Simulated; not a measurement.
# MoPt2: forces, levels, charges and fields

Program: an electronic-structure code. Level of theory: DFT, PBE, no spin polarisation, plane waves, PAW. These are calculated values, not measurements.

### 1 The structure

Symmetry: C2, No. 5, monoclinic system. Conventional cell: a = 8.367 Å, b = 3.045 Å, c = 7.122 Å, α = 90.00°, β = 119.35°, γ = 90.00°. Mo (site symmetry 1) is surrounded by 8 Pt at 2.33 to 2.53 Å. Pt (site symmetry 1) is surrounded by 3 Pt at 2.23 to 2.54 Å and 3 Mo at 2.33 to 2.42 Å. Pt (site symmetry 1) is surrounded by 5 Mo at 2.41 to 2.53 Å and 3 Pt at 2.71 to 2.72 Å.

As a file:

```
Mo Pt
1.0
     0.00000    3.04536    0.00000
     4.18368   -1.52268    0.00000
    -0.69265    1.52268   -6.20823
Mo Pt
2 4
Direct
  0.84520 0.39220 0.70180
  0.15480 0.60780 0.29820
  0.16650 0.25680 0.96880
  0.87850 0.74320 0.03120
  0.59330 0.80210 0.60670
  0.39790 0.19790 0.39330
```

Its first density is an earlier solution for the same cell, read from a checkpoint.

### 2 The run

File input.yaml:

```yaml
crystal:
  lattice:
    - [0.0, 3.045361, 0.0]
    - [4.18368, -1.52268, 0.0]
    - [-0.692653, 1.52268, -6.208227]
  atoms:
    - { symbol: Mo, position: [0.8452, 0.3922, 0.7018] }
    - { symbol: Mo, position: [0.1548, 0.6078, 0.2982] }
    - { symbol: Pt, position: [0.1665, 0.2568, 0.9688] }
    - { symbol: Pt, position: [0.8785, 0.7432, 0.0312] }
    - { symbol: Pt, position: [0.5933, 0.8021, 0.6067] }
    - { symbol: Pt, position: [0.3979, 0.1979, 0.3933] }
  symmetry: { tolerance: 0.0003 }
kpoints:
  mp_grid: { grid: [6, 6, 6], shift: [0, 0, 0] }
  band_path:
    path:
      - [0.0, 0.0, 0.0]
      - [0.58717557, -0.29358779, 0.29358779]
      - [0.41282443, -0.70641221, 0.70641221]
      - [0.0, -0.5, 0.5]
      - [0.0, 0.0, 0.0]
      - [0.0, -0.5, 0.0]
      - [0.46302136, -0.73151068, 0.23151068]
      - [0.53697864, -0.26848932, -0.23151068]
      - [0.0, 0.0, -0.5]
      - [0.0, 0.0, 0.0]
      - [0.5, -0.5, 0.0]
    npoints: 6
magnetization:
  spin_polarized: false
scf:
  occupations: { method: fermi_dirac }
  lower_state_search: "off"
  max_iter: 200
hamiltonian:
  pseudopotentials: { kind: paw }
  xc: pbe
basis:
  ecutwfc: 420
  fft_grid_basis: typed
output:
  forces: true
  stress: true
  eigenvalues: true
  bader: true
  populations: true
  elf: true
  write_potential: true
  volumetric_format: npy
  dos:
    e_range: [-12, 8]
    de: 0.05
    projected: { site_lists: { Mo: [Mo], Pt: [Pt] } }
checkpoint:
  read: saved_state
```

Q: Estimate wall time and peak memory on 1 thread of an Arm CPU, shared host.

About 2 min, with a peak of 0.5 GiB.
